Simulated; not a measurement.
Runs of the program on RaF2. It takes space group Fm-3m (No. 225, cubic). Conventional cell: a = 6.368 Å, b = 6.368 Å, c = 6.368 Å, α = 90.00°, β = 90.00°, γ = 90.00°. Ra (site symmetry m-3m) is surrounded by 8 F at 2.76 Å. Around F (site symmetry -43m) lie 4 Ra at 2.76 Å.

```tsv
task	level	spin	cell	k mesh	points for each segment of the path	gap on the mesh (eV)	pressure (GPa)	relaxed volume (Å³/atom)
band structure	PBEsol	SOC, no magnetisation	as given	5 × 5 × 5	14	5.74	-1.1	-
band structure	PBEsol	off	as given	5 × 5 × 5	14	5.96	(b)	-
relaxation of cell and atoms	PBEsol	off	relaxed	5 × 5 × 5	-	6.02	0.0	21.16
relaxation of cell and atoms	PBE+D4	off	relaxed	7 × 7 × 7	-	6.04	0.0	(a)
relaxation of cell and atoms	PBE	off	relaxed	7 × 7 × 7	-	5.96	0.0	22.29
relaxation of cell and atoms	PBEsol	SOC, no magnetisation	relaxed	5 × 5 × 5	-	5.77	0.0	21.10
```

Alike in all rows: potentials or basis built-in PAW earlier set; cutoff (eV) 540; smearing fermi-dirac 0.05 eV.

Fill in the values left out.

(a) 21.83; (b) -1.0.

Caveats: the PAW data sets come from PBE, with cores solved anew for the run's functional, which leaves a small shift of forces and pressure (some runs); spin-orbit coupling is left out, which moves the levels of the heavy elements (some runs); odd divisions of the mesh miss points on the zone boundary, where band edges often lie, so the gap on the mesh can be too wide (some runs); the plane-wave basis is chosen anew once the cell has moved, so the energies of steps on either side of that aren't comparable (some runs).

A k mesh can miss the band edges, and rows without SOC leave out spin-orbit coupling on Ra.

Wall-clock times with 3 atoms in the input: PBEsol cell relaxation, 5.1 s; PBEsol band structure, 5.2 s; PBE+D4 cell relaxation, 8.2 s; PBE cell relaxation, 11 s; PBEsol cell relaxation with spin-orbit coupling, 35 s; PBEsol band structure with spin-orbit coupling, 53 s. They ran on 2 threads of Arm Neoverse V1. This isn't a like-for-like benchmark. The hosts were shared, so the times are rough. The program was a development build.
